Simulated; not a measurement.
**HoO: a trial structure relaxed**

Aim: relax a trial structure of HoO and see where it ends.

Computed with an electronic-structure code (DFT PBE, scalar-relativistic, plane waves, PAW; 4f electrons in the core of a trivalent norm-conserving potential, unless a step's input says otherwise).

### 1 The structure to begin with

Symmetry: P6/mmm, No. 191, hexagonal system. Conventional cell: a = 4.113 Å, b = 4.113 Å, c = 5.351 Å, α = 90.00°, β = 90.00°, γ = 120.00°. Ho (site symmetry 6/mmm) has 6 O at 2.37 Å and 2 Ho at 2.68 Å in its first shell of neighbours. Ho (site symmetry 6/mmm) is surrounded by 2 Ho at 2.68 Å. O (site symmetry -6m2) is surrounded by 3 O at 2.37 Å and 3 Ho at 2.37 Å.

Coordinates:

```cif
data_structure
_symmetry_space_group_name_H-M 'P6/mmm'
_symmetry_Int_Tables_number 191
_cell_length_a 4.1129
_cell_length_b 4.1129
_cell_length_c 5.3514
_cell_angle_alpha 90.000
_cell_angle_beta 90.000
_cell_angle_gamma 120.000
_cell_volume 78.40
loop_
_atom_site_label
_atom_site_type_symbol
_atom_site_symmetry_multiplicity
_atom_site_Wyckoff_symbol
_atom_site_fract_x
_atom_site_fract_y
_atom_site_fract_z
_atom_site_occupancy
Ho1 Ho 1 b 0.00000 0.00000 0.50000 1
Ho2 Ho 1 a 0.00000 0.00000 0.00000 1
O1 O 2 d 0.33333 0.66667 0.50000 1
```

Recipe of the guess: random cell by space group and Wyckoff sites (P6/mmm, No. 191). Its size is a rough estimate.

### 2 The guess as it stands, on a coarse mesh

File input.yaml:

```yaml
crystal:
  lattice:
    - [4.11294385, 0.0, 0.0]
    - [-2.05647193, 3.56191386, 0.0]
    - [0.0, 0.0, 5.35136678]
  atoms:
    - { symbol: Ho, position: [0.0, 0.0, 0.5] }
    - { symbol: Ho, position: [0.0, 0.0, 0.0] }
    - { symbol: O, position: [0.33333333, 0.66666667, 0.5] }
    - { symbol: O, position: [0.66666667, 0.33333333, 0.5] }
basis:
  ecutwfc: 690
kpoints:
  mp_grid: { grid: [6, 6, 4] }
hamiltonian:
  xc: pbe
  pseudopotentials:
    kind: paw
    paw: { Ho: "pseudopotentials/pbe/nc/lanthanide_3plus/Ho.nc.paw" }
scf:
  occupations: { method: gaussian, width: 0.1 }
  lower_state_search: "off"
output:
  forces: true
  stress: true
  eigenvalues: true
```

On the command line:

```bash
$ dft run input.yaml --threads 1 --pin off --max-ram 2560MiB --backend cpu --events-out ev --progress --plain --runs-dir out
```

Standard output, cut to the lines that bear on the results:

```text
[...]
SCF converged after 11 iterations
Free energy (F): -3534.577460 eV
[...]
E sigma→0 (E₀):  -3534.560622 eV
Entropy (-TS):   -0.033676 eV (-8.419 meV/atom)
Fermi energy:    8.856994 eV
[...]
--- Forces (eV/Å), atoms counted from 1 ---
  atom   1  Ho    -0.00000000     0.00000000     0.00000000
  atom   2  Ho     0.00000000    -0.00000000     0.00000000
  atom   3  O      0.00000000    -0.00000000     0.00000000
  atom   4  O     -0.00000000     0.00000000     0.00000000
[...]
--- Stress (GPa, compression-positive) ---
       -8.875874      -0.000000       0.000000
       -0.000000      -8.875874       0.000000
        0.000000       0.000000      30.644926
  P = ⅓ Tr σ = 4.2977 GPa (42.977 kbar)
--- Band table (eV; the first three rows and the last of 21) ---
  k-point 0: bands = ["-41.8054", "-38.6674", "-17.3963", "-16.5207", "-16.5207", "-13.4193", "-13.3270", "-13.3270", "-8.6435", "-6.4798", "4.5518", "4.5518", "5.6940", "5.7988", "7.7051", "8.0157", "8.9856", "8.9856", "9.3516", "9.3516", "10.2930"]
[...]
```

Run time: 9.6 s. Hardware: 1 thread of Intel Xeon at 2.50GHz (Skylake/Cascade Lake), shared host; peak memory 0.38 GiB.

The probe gives pressure 4.3 GPa, largest force 0.00 eV/Å, gap on this mesh none (metal). A cheap, loose relaxation comes first.

### 3 A loose first relaxation

input.yaml: that of step 2 with these lines changed.

```diff
@@ -26 +26,6 @@
   eigenvalues: true
+relax:
+  adjacent_minimum: "off"
+  f_tol: 0.04
+  max_steps: 70
+  cell: { stress_tol: 0.4 }
```

On the command line:

```bash
$ dft run input.yaml --threads 1 --pin off --max-ram 2560MiB --backend cpu --events-out ev --progress --plain --runs-dir out
```

Standard output:

```text
Warning: RAYON_NUM_THREADS=1 ignored (pool sized by the plan → 1); use --threads N
Ho: read from a norm-conserving record beside PAW files; such a site has no one-centre terms, and under a hybrid no exact exchange with its core (scaled_semilocal), whatever hamiltonian.pseudopotentials.frozen_core_exchange says
Engine: dft, x86_64-unknown-linux-gnu
Pseudopotentials: kind: paw
Pseudopotential: Ho, nc, valence charge 11, recommended cutoff 680.284656 eV (normal), <dir>
Pseudopotential: O, paw, valence charge 6, recommended cutoff 420 eV (normal), O.paw
Functional definition: PBE
  parameter kappa = 0.804
  parameter beta = 0.06672455060314922
  exchange = pbe_x(kappa = kappa, mu = beta*pi^2/3)
  correlation = pbe_c(beta = beta)
Crystal: 4 atoms, lattice volume = 78.397 Å³
Basis set: ecut = 690 eV, 3221 PW (Γ), exchange–correlation on 72×72×96 points (8 copies of the dense FFT grid, shifted against one another)
Bands: 21, of which v1, the nominal top of the filled ones, is band 17 counted from 1 (16 counted from 0)
Symmetry: 24 space group operations
Space group: P6/mmm (ITA 191), of the structure as read, at distance tolerance 4.3e-5 Å
k-points: 21 of 144
Non-local potential: Ho, projectors of the file, l = 0: 2, l = 1: 2, l = 2: 2, l = 3: 1
Non-local potential: O, projectors of the file, l = 0: 2, l = 1: 2, l = 2: 1
PAW form: soft (Blöchl's): semilocal exchange-correlation on the pseudo side does not see the compensation charge
PAW one-centre angular grid: O, 110 points (default); XC on 64 Gauss nodes
Initial density: superposition of atomic densities (chi_scale 0.1, normalization cell, long waves kept (reshape's long-wave potential 0.11 eV rms))
Initial wavefunctions: pseudopotential atomic-orbital guess
Functional: x = pbe(κ = 0.804, μ = 0.2195149727645171), c = pbe(β = 0.06672455060314922)
SCF iter   1: F=—  HF=-3540.737346 eV  |F-HF|=—  |Δ(HF+E_count)|=         —  Δρ=2.40e-1  dr2=8.27e1  ethr=3.10e-3  ⟨swp⟩=6.0  Hψ=2106  notcnv=0
preconditioner: auto → Kerker (q_TF=auto, 2.374 Å⁻¹)  [metal: Δε(μ)=0.048 eV  Ē_g=5.601 eV  σ=0.100 eV  W_gap=0.26  n_scr=22 (ndim 8)  ℏωp=17.8 eV  f_vac=0.000  D(μ)=6.83/eV (n_scr^D=96)]
SCF iter   2: F=—  HF=-3534.854325 eV  |F-HF|=—  |Δ(HF+E_count)|=    5.88e0  Δρ=3.36e-2  dr2=1.67e0  ethr=3.10e-3  ⟨swp⟩=3.4  Hψ=1180  notcnv=0  defer=3
SCF iter   3: F=—  HF=-3534.670390 eV  |F-HF|=—  |Δ(HF+E_count)|=   1.84e-1  Δρ=1.99e-2  dr2=7.53e-1  ethr=3.10e-3  ⟨swp⟩=1.6  Hψ=555  notcnv=0  defer=1
SCF iter   4: F=—  HF=-3534.583950 eV  |F-HF|=—  |Δ(HF+E_count)|=   8.64e-2  Δρ=1.14e-2  dr2=1.52e-1  ethr=2.22e-3  ⟨swp⟩=2.7  Hψ=747  notcnv=0  defer=1
SCF iter   5: F=—  HF=-3534.581549 eV  |F-HF|=—  |Δ(HF+E_count)|=   2.40e-3  Δρ=7.95e-3  dr2=6.19e-2  ethr=4.48e-4  ⟨swp⟩=1.8  Hψ=615  notcnv=0  defer=1
SCF iter   6: F=—  HF=-3534.578381 eV  |F-HF|=—  |Δ(HF+E_count)|=   3.17e-3  Δρ=3.76e-3  dr2=1.58e-2  ethr=1.82e-4  ⟨swp⟩=1.7  Hψ=503  notcnv=0  defer=1
SCF iter   7: F=—  HF=-3534.577624 eV  |F-HF|=—  |Δ(HF+E_count)|=   7.57e-4  Δρ=1.48e-3  dr2=2.89e-3  ethr=4.64e-5  ⟨swp⟩=1.5  Hψ=460  notcnv=0  defer=1
SCF iter   8: F=—  HF=-3534.577480 eV  |F-HF|=—  |Δ(HF+E_count)|=   1.45e-4  Δρ=2.69e-4  dr2=1.07e-4  ethr=8.51e-6  ⟨swp⟩=1.6  Hψ=458  notcnv=0  defer=1
SCF iter   9: F=—  HF=-3534.577468 eV  |F-HF|=—  |Δ(HF+E_count)|=   1.22e-5  Δρ=4.30e-5  dr2=2.41e-6  ethr=3.16e-7  ⟨swp⟩=2.0  Hψ=580  notcnv=0  defer=1
SCF iter  10: F=—  HF=-3534.577460 eV  |F-HF|=—  |Δ(HF+E_count)|=   7.99e-6  Δρ=7.88e-6  dr2=6.29e-8  ethr=2.94e-10  ⟨swp⟩=6.2  Hψ=2616  notcnv=0
SCF iter  11: F=-3534.577460 eV  HF=-3534.577460 eV  |F-HF|=2.01e-10  |Δ(HF+E_count)|=   1.68e-9  Δρ=9.35e-7  dr2=7.19e-10  ethr=1.85e-10  ⟨swp⟩=3.2  Hψ=1591  notcnv=0
SCF 1 converged in 11 iterations: F = -3534.577460 eV  dr2 = 7.19e-10
relax step   1: F+E_penalty+E_count = -3534.57745960 eV  Δ(F+E_penalty+E_count) = +0.000e0 eV  max|allowed force component| = 2.891e-17 eV/Å  Δτ_max = 0.0000 Å  P = +4.298 GPa  Ω = 78.397 Å³  (11 SCF iters, dr2 threshold 1.00e-7 eV, accepted)
Crystal: 4 atoms, lattice volume = 80.110 Å³
Basis set: ecut = 690 eV, 3283 PW (Γ), exchange–correlation on 72×72×96 points (8 copies of the dense FFT grid, shifted against one another)
Initial density: handed on by an earlier stage of this run
Initial wavefunctions: those handed on with the density
iter 1 solved again at ethr=1.23e-3 eV; its pass at ethr=3.10e-3 eV (dr2=4.18e-1 eV) is discarded
SCF iter   1: F=—  HF=-3535.345042 eV  |F-HF|=—  |Δ(HF+E_count)|=         —  Δρ=1.64e-2  dr2=4.21e-1  ethr=1.23e-3  ⟨swp⟩=1.2  Hψ=3133  notcnv=0
preconditioner: auto → Kerker (q_TF=auto, 2.365 Å⁻¹)  [metal: Δε(μ)=0.029 eV  Ē_g=6.084 eV  σ=0.100 eV  W_gap=0.16  n_scr=22 (ndim 8)  ℏωp=17.6 eV  f_vac=0.000  D(μ)=9.47/eV (n_scr^D=122)]
SCF iter   2: F=—  HF=-3535.303213 eV  |F-HF|=—  |Δ(HF+E_count)|=   4.18e-2  Δρ=6.79e-3  dr2=9.26e-2  ethr=1.23e-3  ⟨swp⟩=1.4  Hψ=459  notcnv=0
SCF iter   3: F=—  HF=-3535.284611 eV  |F-HF|=—  |Δ(HF+E_count)|=   1.86e-2  Δρ=5.56e-3  dr2=6.24e-2  ethr=2.72e-4  ⟨swp⟩=2.1  Hψ=628  notcnv=0
SCF iter   4: F=—  HF=-3535.281916 eV  |F-HF|=—  |Δ(HF+E_count)|=   2.70e-3  Δρ=1.32e-3  dr2=2.53e-3  ethr=1.84e-4  ⟨swp⟩=1.1  Hψ=459  notcnv=0
SCF iter   5: F=—  HF=-3535.281770 eV  |F-HF|=—  |Δ(HF+E_count)|=   1.46e-4  Δρ=2.15e-4  dr2=4.92e-5  ethr=7.44e-6  ⟨swp⟩=1.7  Hψ=531  notcnv=0
SCF iter   6: F=—  HF=-3535.281852 eV  |F-HF|=—  |Δ(HF+E_count)|=   8.25e-5  Δρ=1.57e-4  dr2=3.26e-5  ethr=1.45e-7  ⟨swp⟩=2.6  Hψ=774  notcnv=0
SCF iter   7: F=—  HF=-3535.281852 eV  |F-HF|=—  |Δ(HF+E_count)|=   6.53e-7  Δρ=4.71e-5  dr2=2.81e-6  ethr=9.59e-8  ⟨swp⟩=1.1  Hψ=444  notcnv=0
SCF iter   8: F=-3535.281851 eV  HF=-3535.281851 eV  |F-HF|=9.70e-8  |Δ(HF+E_count)|=   8.78e-8  Δρ=9.57e-6  dr2=1.16e-7  ethr=1.18e-9  ⟨swp⟩=7.6  Hψ=2375  notcnv=0
SCF 2 converged in 8 iterations: F = -3535.281851 eV  dr2 = 1.16e-7
relax step   2: F+E_penalty+E_count = -3535.28185140 eV  Δ(F+E_penalty+E_count) = -7.044e-1 eV  max|allowed force component| = 5.089e-17 eV/Å  Δτ_max = 0.0000 Å  P = +2.743 GPa  Ω = 80.110 Å³  energy of the carried Pulay correction = -6.930e-5 eV  (8 SCF iters, dr2 threshold 4.00e-7 eV, accepted)
Crystal: 4 atoms, lattice volume = 80.957 Å³
Basis set: ecut = 690 eV, 3343 PW (Γ), exchange–correlation on 72×72×96 points (8 copies of the dense FFT grid, shifted against one another)
iter 1 solved again at ethr=1.76e-3 eV; its pass at ethr=3.10e-3 eV (dr2=6.00e-1 eV) is discarded
SCF iter   1: F=—  HF=-3535.801123 eV  |F-HF|=—  |Δ(HF+E_count)|=         —  Δρ=1.72e-2  dr2=6.05e-1  ethr=1.76e-3  ⟨swp⟩=1.0  Hψ=3166  notcnv=0
preconditioner: auto → Kerker (q_TF=auto, 2.361 Å⁻¹)  [metal: Δε(μ)=0.009 eV  Ē_g=6.132 eV  σ=0.100 eV  W_gap=0.05  n_scr=22 (ndim 8)  ℏωp=17.5 eV  f_vac=0.000  D(μ)=9.77/eV (n_scr^D=134)]
SCF iter   2: F=—  HF=-3535.758663 eV  |F-HF|=—  |Δ(HF+E_count)|=   4.25e-2  Δρ=6.04e-3  dr2=5.96e-2  ethr=1.76e-3  ⟨swp⟩=1.4  Hψ=464  notcnv=0
SCF iter   3: F=—  HF=-3535.746551 eV  |F-HF|=—  |Δ(HF+E_count)|=   1.21e-2  Δρ=2.52e-3  dr2=2.32e-2  ethr=1.75e-4  ⟨swp⟩=2.0  Hψ=521  notcnv=0
SCF iter   4: F=—  HF=-3535.744358 eV  |F-HF|=—  |Δ(HF+E_count)|=   2.19e-3  Δρ=6.44e-4  dr2=1.03e-3  ethr=6.82e-5  ⟨swp⟩=1.2  Hψ=454  notcnv=0
SCF iter   5: F=—  HF=-3535.744344 eV  |F-HF|=—  |Δ(HF+E_count)|=   1.40e-5  Δρ=1.96e-4  dr2=3.88e-5  ethr=3.04e-6  ⟨swp⟩=2.1  Hψ=700  notcnv=0
SCF iter   6: F=—  HF=-3535.744474 eV  |F-HF|=—  |Δ(HF+E_count)|=   1.30e-4  Δρ=4.78e-5  dr2=6.64e-6  ethr=1.14e-7  ⟨swp⟩=2.2  Hψ=784  notcnv=0
SCF iter   7: F=-3535.744474 eV  HF=-3535.744474 eV  |F-HF|=9.59e-8  |Δ(HF+E_count)|=   3.64e-7  Δρ=1.12e-5  dr2=2.17e-7  ethr=1.18e-9  ⟨swp⟩=6.4  Hψ=2584  notcnv=0
SCF 3 converged in 7 iterations: F = -3535.744474 eV  dr2 = 2.17e-7
relax step   3: F+E_penalty+E_count = -3535.74447374 eV  Δ(F+E_penalty+E_count) = -4.626e-1 eV  max|allowed force component| = 3.238e-17 eV/Å  Δτ_max = 0.0000 Å  P = +2.929 GPa  Ω = 80.957 Å³  energy of the carried Pulay correction = -9.578e-5 eV  (7 SCF iters, dr2 threshold 4.00e-7 eV, accepted)
[... from here on, the SCF cycles and remarks between the steps are left out ...]
relax step   4: F+E_penalty+E_count = -3536.00046418 eV  Δ(F+E_penalty+E_count) = -2.560e-1 eV  max|allowed force component| = 2.660e-17 eV/Å  Δτ_max = 0.0000 Å  P = +1.228 GPa  Ω = 84.237 Å³  energy of the carried Pulay correction = -2.342e-4 eV  (8 SCF iters, dr2 threshold 4.00e-7 eV, accepted)
relax step   5: F+E_penalty+E_count = -3536.15470573 eV  Δ(F+E_penalty+E_count) = -1.542e-1 eV  max|allowed force component| = 1.735e-17 eV/Å  Δτ_max = 0.0000 Å  P = +1.586 GPa  Ω = 85.938 Å³  energy of the carried Pulay correction = -2.964e-4 eV  (7 SCF iters, dr2 threshold 4.00e-7 eV, accepted)
relax step   6: F+E_penalty+E_count = -3536.21346124 eV  Δ(F+E_penalty+E_count) = -5.876e-2 eV  max|allowed force component| = 1.966e-17 eV/Å  Δτ_max = 0.0000 Å  P = +0.291 GPa  Ω = 89.428 Å³  energy of the carried Pulay correction = -4.342e-4 eV  (7 SCF iters, dr2 threshold 4.00e-7 eV, accepted)
relax step   7: F+E_penalty+E_count = -3536.21910545 eV  Δ(F+E_penalty+E_count) = -5.644e-3 eV  max|allowed force component| = 1.156e-17 eV/Å  Δτ_max = 0.0000 Å  P = -0.062 GPa  Ω = 90.697 Å³  energy of the carried Pulay correction = -4.821e-4 eV  (7 SCF iters, dr2 threshold 4.00e-7 eV, accepted)
relax step   8: F+E_penalty+E_count = -3536.27248816 eV  Δ(F+E_penalty+E_count) = -5.338e-2 eV  max|allowed force component| = 9.252e-18 eV/Å  Δτ_max = 0.0000 Å  P = +0.578 GPa  Ω = 90.697 Å³  stress off target by 1.76e0 GPa  SCF on the basis re-selected at this cell (its energy is not comparable with the rows above)  (7 SCF iters)
relax step   9: F+E_penalty+E_count = -3536.29529309 eV  Δ(F+E_penalty+E_count) = -2.280e-2 eV  max|allowed force component| = 1.735e-17 eV/Å  Δτ_max = 0.0000 Å  P = +0.371 GPa  Ω = 93.155 Å³  energy of the carried Pulay correction = -1.120e-4 eV  (8 SCF iters, dr2 threshold 4.00e-7 eV, accepted)
relax step  10: F+E_penalty+E_count = -3536.30169464 eV  Δ(F+E_penalty+E_count) = -6.402e-3 eV  max|allowed force component| = 1.475e-17 eV/Å  Δτ_max = 0.0000 Å  P = +0.085 GPa  Ω = 95.087 Å³  energy of the carried Pulay correction = -2.442e-4 eV  (8 SCF iters, dr2 threshold 4.00e-7 eV, accepted)
relax step  11: F+E_penalty+E_count = -3536.30288289 eV  Δ(F+E_penalty+E_count) = -1.188e-3 eV  max|allowed force component| = 1.908e-17 eV/Å  Δτ_max = 0.0000 Å  P = +0.062 GPa  Ω = 96.093 Å³  energy of the carried Pulay correction = -3.315e-4 eV  (9 SCF iters, accepted)
Basis set: ecut = 690 eV, 3973 PW (Γ), exchange–correlation on 72×72×128 points (8 copies of the dense FFT grid, shifted against one another)
iter 1 solved again at ethr=3.26e-7 eV; its pass at ethr=3.10e-3 eV (dr2=1.11e-4 eV) is discarded
SCF iter   1: F=—  HF=-3536.303600 eV  |F-HF|=—  |Δ(HF+E_count)|=         —  Δρ=1.56e-4  dr2=1.17e-6  ethr=3.26e-7  ⟨swp⟩=4.5  Hψ=3569  notcnv=0
preconditioner: auto → Kerker (q_TF=auto, 2.295 Å⁻¹)  [metal: Δε(μ)=0.020 eV  Ē_g=2.956 eV  σ=0.100 eV  W_gap=0.11  n_scr=22 (ndim 8)  ℏωp=14.2 eV  f_vac=0.000  D(μ)=11.20/eV (n_scr^D=148)]
SCF iter   2: F=—  HF=-3536.303841 eV  |F-HF|=—  |Δ(HF+E_count)|=   2.42e-4  Δρ=8.12e-5  dr2=3.63e-7  ethr=3.45e-9  ⟨swp⟩=2.8  Hψ=834  notcnv=0
SCF iter   3: F=—  HF=-3536.303908 eV  |F-HF|=—  |Δ(HF+E_count)|=   6.68e-5  Δρ=1.82e-5  dr2=1.41e-7  ethr=1.07e-9  ⟨swp⟩=2.0  Hψ=747  notcnv=0
iter 4 did not close the SCF: its close was put off for the readings that it lacked (scf_convergence_deferred on its scf_iter line)
SCF iter   4: F=-3536.303911 eV  HF=-3536.303911 eV  |F-HF|=1.21e-9  |Δ(HF+E_count)|=   2.70e-6  Δρ=1.11e-6  dr2=6.67e-10  ethr=4.16e-10  ⟨swp⟩=1.5  Hψ=451  notcnv=0
iter 5 did not close the SCF: its close was put off for the readings that it lacked (scf_convergence_deferred on its scf_iter line)
SCF iter   5: F=-3536.303911 eV  HF=-3536.303911 eV  |F-HF|=5.48e-10  |Δ(HF+E_count)|=   1.02e-9  Δρ=5.41e-7  dr2=6.70e-10  ethr=1.96e-12  ⟨swp⟩=2.4  Hψ=834  notcnv=0
SCF iter   6: F=-3536.303911 eV  HF=-3536.303911 eV  |F-HF|=3.91e-11  |Δ(HF+E_count)|=  3.18e-11  Δρ=1.87e-7  dr2=4.92e-11  ethr=1.96e-12  ⟨swp⟩=3.4  Hψ=1636  notcnv=0
SCF 12 converged in 6 iterations: F = -3536.303911 eV  dr2 = 4.92e-11
relax step  12: F+E_penalty+E_count = -3536.30391083 eV  Δ(F+E_penalty+E_count) = -1.028e-3 eV  max|allowed force component| = 2.804e-17 eV/Å  Δτ_max = 0.0000 Å  P = +0.080 GPa  Ω = 96.093 Å³  stress off target by 1.24e-1 GPa  SCF on the basis re-selected at this cell (its energy is not comparable with the rows above)  (6 SCF iters)
basis re-selected at this cell: Δ(F+E_penalty+E_count) = -1.028e-3 eV, ΔP = +0.017 GPa vs the last step (what re-selecting the basis moved, of the pressure what is left beyond the Pulay correction that the steps carried, after the strain that the cell walked since its last selection, with what the two solves' SCF thresholds leave and, on support functions, any second-order correction that the steps lacked; it is no measure of the basis error at this ecutwfc). The dense FFT grid was sized anew with the basis: this SCF ran on 36×36×64 points, the steps before it on 36×36×60, so part of this shift can come from that change (see relax.cell in the input reference). This SCF's stress stands 1.24e-1 GPa from its target on what of the cell is left free (relax.cell.stress_tol is 4.00e-1 GPa) and its largest allowed force component is 2.80e-17 eV/Å (relax.f_tol is 4.00e-2 eV/Å): within both
SCF converged after 6 iterations
Free energy (F): -3536.303911 eV
Harris-Foulkes:  -3536.303911 eV  (|F-HF|=3.91e-11)
Internal energy: -3536.247935 eV  (E = F + TS)
E sigma→0 (E₀):  -3536.275923 eV
Entropy (-TS):   -0.055976 eV (-13.994 meV/atom)
Fermi energy:    6.768991 eV
--- Per-component energies (eV) ---
  E_band       = -349.291127
  E_kinetic    = 933.923381
  E_local      = -2824.953215  (includes V_loc(G=0)·N_el)
  E_nonlocal   = 126.453315
  E_hartree    = 1038.821031
  E_xc         = -747.836485
  E_vxc        = -592.140730  (∫ρ·V_xc dr)
  E_paw        = -315.179813  (= ΣΔE_a)
  E_vpaw       = -70.216733  (= ΣTr[D̂ρ^β])
  E_aug_tail   = 0.000515  (compensation charges beyond the density's cutoff)
  E_ewald      = -1747.476663
  E_smearing   = -0.055976  (= −TS)
  E_closure    = 0.000000  (closes the sum)
  Σ components = -3536.303911   (vs F -3536.303911, Δ=0.00e0)
--- Forces (eV/Å), atoms counted from 1 ---
  atom   1  Ho    -0.00000000    -0.00000000     0.00000000
  atom   2  Ho     0.00000000     0.00000000     0.00000000
  atom   3  O      0.00000000    -0.00000000     0.00000000
  atom   4  O      0.00000000     0.00000000     0.00000000
  max |Σ_I F_I| component: 4.63e-18 eV/Å
--- Stress (GPa, compression-positive) ---
        0.057396      -0.000000       0.000000
       -0.000000       0.057396       0.000000
        0.000000       0.000000       0.123949
  P = ⅓ Tr σ = 0.0796 GPa (0.796 kbar)
--- Band table (eV; the first three rows and the last of 21) ---
  k-point 0: bands = ["-44.0802", "-40.5311", "-18.8725", "-18.6807", "-18.6807", "-15.7684", "-15.2532", "-15.2532", "-11.3067", "-8.5148", "1.7201", "1.7201", "2.9835", "3.4833", "6.2283", "6.2374", "7.1876", "7.1876", "8.0008", "8.0008", "8.6841"]
  k-point 1: bands = ["-44.0802", "-40.5311", "-18.8707", "-18.6807", "-18.6807", "-15.7721", "-15.2533", "-15.2533", "-11.3065", "-8.5148", "1.7204", "1.7204", "2.7509", "3.9151", "6.2366", "6.3012", "7.1856", "7.1856", "7.9976", "7.9976", "8.1146"]
  k-point 2: bands = ["-44.0802", "-40.5311", "-18.8688", "-18.6807", "-18.6807", "-15.7758", "-15.2533", "-15.2533", "-11.3063", "-8.5148", "1.7206", "1.7206", "2.6244", "4.2843", "6.2359", "6.4131", "7.1837", "7.1837", "7.5204", "7.9945", "7.9945"]
  k-point 20: bands = ["-44.0724", "-40.5141", "-18.8475", "-18.7886", "-18.7886", "-15.8476", "-15.8476", "-15.7369", "-9.2214", "-9.2214", "1.8188", "4.2188", "4.2188", "5.2070", "5.2070", "6.9760", "6.9760", "7.3538", "7.4901", "7.5396", "7.5396"]
--- Relaxed structure (10 steps of the walk, 10 accepted, 2 SCFs on fresh bases) ---
  F+E_penalty+E_count = -3536.30391083 eV   max|allowed force component| = 2.804e-17 eV/Å   (the final SCF, on the basis selected at the relaxed cell)
  cell:  # Å, volume = 96.0929 Å³
    - [3.911131017099131, 2.74510504018899e-9, 0.0]
    - [-1.9555655109268961, 3.3871388169645646, 0.0]
    - [0.0, 0.0, 7.2536378166621915]
  atoms:
    - { symbol: Ho, position: [1.4420508411821733e-34, -6.815083974031083e-35, 0.5] }
    - { symbol: Ho, position: [7.197967874804582e-36, -1.6333672312277852e-35, 0.0] }
    - { symbol: O, position: [0.3333333333333333, 0.6666666666666665, 0.5] }
    - { symbol: O, position: [0.6666666666666667, 0.3333333333333333, 0.5] }
```

Run time: 2.1 min. Hardware: 1 thread of Intel Xeon at 2.50GHz (Skylake/Cascade Lake), shared host; peak memory 0.43 GiB.

The steps of the relaxation:

| step | E - E(step 1) (eV/cell) | largest force component (eV/Å) | pressure (GPa) | volume (Å³) |
| --- | --- | --- | --- | --- |
| 1 | 0.0000 | 0.0000 | 4.30 | 78.40 |
| 2 | -0.7044 | 0.0000 | 2.74 | 80.11 |
| 3 | -1.1670 | 0.0000 | 2.93 | 80.96 |
| 4 | -1.4230 | 0.0000 | 1.23 | 84.24 |
| 5 | -1.5772 | 0.0000 | 1.59 | 85.94 |
| 6 | -1.6360 | 0.0000 | 0.29 | 89.43 |
| 7 | -1.6416 | 0.0000 | -0.06 | 90.70 |
| 8 | -1.6950 | 0.0000 | 0.58 | 90.70 |
| 9 | -1.7178 | 0.0000 | 0.37 | 93.16 |
| 10 | -1.7242 | 0.0000 | 0.08 | 95.09 |
| 11 | -1.7254 | 0.0000 | 0.06 | 96.09 |
| 12 | -1.7265 | 0.0000 | 0.08 | 96.09 |

Step 1 is the start. Steps 8, 12 each repeat the geometry before them on a plane-wave basis chosen anew, so the energy can jump there without any move.

|  | before | after | change |
| --- | --- | --- | --- |
| a (Å) | 4.113 | 3.911 | -4.9 % |
| b (Å) | 4.113 | 3.911 | -4.9 % |
| c (Å) | 5.351 | 7.254 | +35.5 % |
| volume (Å³/atom) | 19.60 | 24.02 | +22.6 % |
| shortest distance (Å) | 2.375 | 2.258 | -4.9 % |
| space group (0.01 Å) | P6/mmm | P6/mmm | same |


The run keeps the 24 symmetry operations of the start, so it could not have lowered the symmetry.

(Part 1 of 2 ends here.)
